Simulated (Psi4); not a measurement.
# GaHCl2O (SMILES [OH][Ga]([Cl])[Cl]) at HSE06/def2-SVP

What is the energy change on altering one bond length of GaHCl2O at HSE06/def2-SVP? 

The results are computed with Psi4 1.11.

## (1) Starting point

The species is GaHCl2O (5 atoms), meant as a singlet with charge 0. As SMILES, `[OH][Ga]([Cl])[Cl]`. Geometry: relaxed at PBE0-D4/def2-TZVP.

Bond lengths: O1–Ga2 1.765 Å, Ga2–Cl3 2.109 Å, Ga2–Cl4 2.123 Å, O1–H5 0.961 Å. Angles: O1–Ga2–Cl3 118.8°, O1–Ga2–Cl4 120.6°, Cl3–Ga2–Cl4 120.6°, Ga2–O1–H5 112.9°.

## (2) Energy and forces at HSE06/def2-SVP

input.dat

```
memory 2200 mb

molecule geom {
  O      0.48093530     2.55982301     0.46468365
  Ga     0.22393255    -0.74549696     0.10733644
  Cl     2.83458919    -3.08951324     1.99876332
  Cl    -2.66054541    -2.33626841    -2.18414545
  H     -0.78461429     3.47218278    -0.46487263
  units au
  symmetry c1
}

set {
  puream true
  e_convergence 1e-09
  d_convergence 1e-08
  scf_type pk
  dft_radial_points 99
  dft_spherical_points 590
}

e_tot, wfn = gradient("hse06/def2-SVP", return_wfn=True)
oeprop(wfn, "MAYER_INDICES", "QUADRUPOLE", "DIPOLE", title="HSE06")
```

Command:

```
$ psi4 -i input.dat -o output.dat -n 1
```

output.dat:

```text
[...]
  Running in c1 symmetry.
[...]
  Nuclear repulsion =  438.684256498237346
[...]
  Multiplicity = 1
[...]
  Nalpha       = 37
  Nbeta        = 37
[...]
    Number of basis functions: 87
[...]
   @RKS iter   1: -2918.13456900692381   -1.51759e+00   2.97885e-02 DIIS/ADIIS
[...]
   @RKS iter  13: -2920.03289149800958   -1.04592e-11   4.44819e-09 DIIS
[...]
    Orbital Energies [Eh]
    ---------------------
    Doubly Occupied:
       1A   -372.921530     2A   -101.676731     3A   -101.675697
       4A    -46.078771     5A    -40.799894     6A    -40.796387
       7A    -40.795157     8A    -19.214132     9A     -9.521284
      10A     -9.520399    11A     -7.258197    12A     -7.257472
      13A     -7.252485    14A     -7.251861    15A     -7.251550
      16A     -7.250801    17A     -5.610641    18A     -3.882049
      19A     -3.875831    20A     -3.872793    21A     -1.008308
      22A     -0.915235    23A     -0.912339    24A     -0.904068
      25A     -0.901973    26A     -0.887897    27A     -0.823575
      28A     -0.810630    29A     -0.518270    30A     -0.445725
      31A     -0.390537    32A     -0.361826    33A     -0.358286
      34A     -0.330930    35A     -0.330650    36A     -0.327321
[...]
  @RKS Final Energy: -2920.03289149800958
   => Energetics <=
    Nuclear Repulsion Energy =            438.6842564982373460
    One-Electron Energy =               -4933.0949184308165059
    Two-Electron Energy =                1681.2585538536318381
    DFT Exchange-Correlation Energy =    -106.8807834190617285
    Empirical Dispersion Energy =           0.0000000000000000
    VV10 Nonlocal Energy =                  0.0000000000000000
    Total Energy =                      -2920.0328914980091213
[...]
  -Total Gradient:
     Atom            X                  Y                   Z
    ------   -----------------  -----------------  -----------------
       1       -0.002196447121     0.001354377621    -0.001612054653
       2        0.000089312736    -0.002638177115    -0.000065805758
       3       -0.002480367397     0.002107086203    -0.001803266365
       4        0.002355203198     0.001333364897     0.001876314237
       5        0.002218294003    -0.002177719223     0.001593041197
[...]
 Multipole Moments:
 ------------------------------------------------------------------------------------
     Multipole            Electronic (a.u.)      Nuclear  (a.u.)        Total (a.u.)
 ------------------------------------------------------------------------------------
 L = 1.  Multiply by 2.5417464519 to convert [e a0] to [Debye]
 Dipole X            :          0.1510626           -0.5305625           -0.3794999
 Dipole Y            :         -1.5667998            1.9761843            0.4093845
 Dipole Z            :          0.0400974           -0.3124848           -0.2723874
 Magnitude           :                                                    0.6211367
 L = 2.  Multiply by 1.3450342976 to convert [e a0^2] to [Debye ang]
 Quadrupole XX       :       -293.8339058          258.6811100          -35.1527959
 Quadrupole XY       :         22.9784189          -25.2632483           -2.2848295
[...]
```

Run time: 68 s. Hardware: 1 thread of Intel Xeon Platinum 8259CL at 2.50GHz (Skylake/Cascade Lake), shared host; peak memory 0.87 GiB.

## (3) The distorted shape: the energy at HSE06/def2-SVP

cl2gaho.xyz

```xyz
5
Cl2GaHO
O      0.589329     1.113215     0.491835
Ga     0.453329    -0.635885     0.302735
Cl     1.834829    -1.876285     1.303635
Cl    -1.073071    -1.477685    -0.909865
H     -0.415200     1.837400    -0.246000
```

job.py

```python
import psi4

psi4.set_memory(2200000000)
psi4.set_num_threads(1)
psi4.set_output_file('cl2gaho.out', False)

with open('cl2gaho.xyz') as f:
    atoms = ''.join(f.readlines()[2:])
m = psi4.geometry('0 1\n' + atoms + 'symmetry c1\nno_reorient\nno_com')

psi4.set_options({
    'basis': 'def2-SVP',
    'puream': True,
    'e_convergence': 1e-09,
    'd_convergence': 1e-08,
    'scf_type': 'pk',
    'dft_radial_points': 99,
    'dft_spherical_points': 590,
})

energy_value, wavefunction = psi4.energy("hse06", molecule=m, return_wfn=True)
psi4.oeprop(wavefunction, "QUADRUPOLE", "MAYER_INDICES", "DIPOLE")
print(f'hse06 energy: {energy_value:.10f} Eh')
```

Command:

```
$ python job.py
```

cl2gaho.out:

```text
[...]
  Running in c1 symmetry.
[...]
  Nuclear repulsion =  435.981341025169968
[...]
  Multiplicity = 1
[...]
  Nalpha       = 37
  Nbeta        = 37
[...]
    Number of basis functions: 87
[...]
   @RKS iter   1: -2917.98903474916369   -1.57305e+00   2.98813e-02 ADIIS/DIIS
[...]
   @RKS iter  14: -2919.94496096189596   -1.09139e-11   4.72781e-09 DIIS
[...]
    Orbital Energies [Eh]
    ---------------------
    Doubly Occupied:
       1A   -372.916967     2A   -101.674469     3A   -101.672648
       4A    -46.074360     5A    -40.795394     6A    -40.791988
       7A    -40.790765     8A    -19.235988     9A     -9.519174
      10A     -9.517269    11A     -7.256255    12A     -7.254133
      13A     -7.250280    14A     -7.249609    15A     -7.248493
      16A     -7.247872    17A     -5.606114    18A     -3.877323
      19A     -3.871356    20A     -3.868336    21A     -0.964193
      22A     -0.910849    23A     -0.908027    24A     -0.899446
      25A     -0.897360    26A     -0.867019    27A     -0.819431
      28A     -0.807882    29A     -0.472152    30A     -0.418997
      31A     -0.384441    32A     -0.354221    33A     -0.353435
      34A     -0.328537    35A     -0.326219    36A     -0.320908
[...]
  @RKS Final Energy: -2919.94496096189596
   => Energetics <=
    Nuclear Repulsion Energy =            435.9813410251699679
    One-Electron Energy =               -4928.0812059060590400
    Two-Electron Energy =                1678.9235913186685138
    DFT Exchange-Correlation Energy =    -106.7686873996756276
    Empirical Dispersion Energy =           0.0000000000000000
    VV10 Nonlocal Energy =                  0.0000000000000000
    Total Energy =                      -2919.9449609618959585
[...]
 Multipole Moments:
 ------------------------------------------------------------------------------------
     Multipole            Electronic (a.u.)      Nuclear  (a.u.)        Total (a.u.)
 ------------------------------------------------------------------------------------
 L = 1.  Multiply by 2.5417464519 to convert [e a0] to [Debye]
 Dipole X            :        -59.6195795           59.1531842           -0.4663953
 Dipole Y            :        125.2338258         -124.6969893            0.5368365
 Dipole Z            :        -37.6883938           37.3552651           -0.3331287
 Magnitude           :                                                    0.7852978
 L = 2.  Multiply by 1.3450342976 to convert [e a0^2] to [Debye ang]
 Quadrupole XX       :       -343.2900173          307.5719683          -35.7180490
 Quadrupole XY       :        126.6931690         -128.6287853           -1.9356164
[...]
```

Standard output:

```text
hse06 energy: -2919.9449609619 Eh
```

Wall time 57 s (1 thread of Intel Xeon Platinum 8259CL at 2.50GHz (Skylake/Cascade Lake), shared host); peak memory 0.86 GiB.

## (4) Results

At HSE06/def2-SVP:

| quantity | value |
| --- | --- |
| first shape: total energy | -2920.03289 Eh |
| first shape: dipole moment | 1.58 D |
| first shape: HOMO energy | -8.82 eV |
| first shape: LUMO energy | -1.79 eV |
| first shape: HOMO–LUMO gap | 7.03 eV |
| first shape: largest force on an atom | 0.191 eV/Å |
| distorted shape: total energy | -2919.94496 Eh |
| distorted shape: dipole moment | 2.00 D |
| distorted shape: HOMO energy | -8.65 eV |
| distorted shape: LUMO energy | -2.85 eV |
| distorted shape: HOMO–LUMO gap | 5.80 eV |
| energy change with the O1–H5 bond stretched from 0.961 to 1.442 Å | 2.393 eV |

In words: With the O1–H5 bond stretched from 0.961 to 1.442 Å the energy rises by 2.39 eV (55 kcal/mol). The first shape isn't relaxed at this level, so the change isn't measured from a minimum.
